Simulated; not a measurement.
# C2H3FSSi: the cost of one run

Program: an electronic-structure code, Gaussian basis. Level of theory: the settings change from run to run. These are calculated values, not measurements.

### 1 The molecule

The structure was relaxed beforehand with PBE0-D4 in a triple-zeta def2 set.

SMILES `FC1[SiH2]C1=S`, 8 atoms, charge 0, spin multiplicity 1.

Atoms are counted from 1 here; the program's logs count them from 0.

Bond lengths: F1–C2 1.349 Å, C2–Si3 1.924 Å, C2–C4 1.448 Å, C2–H6 1.098 Å, Si3–C4 1.861 Å, Si3–H7 1.477 Å, Si3–H8 1.480 Å, C4–S5 1.606 Å. Angles: F1–C2–Si3 135.8°, F1–C2–C4 122.8°, F1–C2–H6 111.6°, Si3–C2–C4 65.2°, Si3–C2–H6 100.7°, C4–C2–H6 113.0°, C2–Si3–C4 45.0°, C2–Si3–H7 124.6°, C2–Si3–H8 112.8°, C4–Si3–H7 114.9°, C4–Si3–H8 126.7°, H7–Si3–H8 115.2°, C2–C4–Si3 69.8°, C2–C4–S5 136.1°, Si3–C4–S5 140.4°.

Geometry (Å):

```xyz
8
C2H3FSSi
F    -0.5158    1.6279    1.2204
C    -0.5914    0.5165    0.4591
Si    0.5677   -0.9672    0.0639
C    -0.1117    0.4675   -0.9066
S     0.3437    1.5385   -2.0126
H    -1.5483   -0.0041    0.5971
H     2.0331   -0.9577    0.2451
H    -0.0852   -2.2786    0.2776
```

### 2 wB97X-V/6-31G*

This run has multiplicity 3, restricted open-shell orbitals, atoms shaken by 0.08 Å, high accuracy.

File in.yaml:

```yaml
crystal:
  periodic: [false, false, false]
  atoms:
    - {symbol: F, position_ang: [-0.589102, 1.678041, 1.264331]}
    - {symbol: C, position_ang: [-0.516074, 0.459652, 0.436212]}
    - {symbol: Si, position_ang: [0.562314, -1.086276, 0.060428]}
    - {symbol: C, position_ang: [-0.137802, 0.451770, -1.105734]}
    - {symbol: S, position_ang: [0.315203, 1.586495, -2.056822]}
    - {symbol: H, position_ang: [-1.598075, -0.169908, 0.545139]}
    - {symbol: H, position_ang: [2.101114, -0.947061, 0.293802]}
    - {symbol: H, position_ang: [0.066381, -2.242996, 0.300606]}
basis:
  gaussian: {orbitals: "6-31G*"}
magnetization: {spin_polarized: false, initial_magnetization: 2}
hamiltonian: {xc: {name: wB97X-V}}
accuracy: high
```

The run is started by

```console
> dft run in.yaml --threads 2 --pin off --events-out ev --progress --plain --max-ram 4352MiB
```

What time and memory should one allow on 2 threads of AMD EPYC, shared host?

About 2.2 min, with a peak of 0.83 GiB.
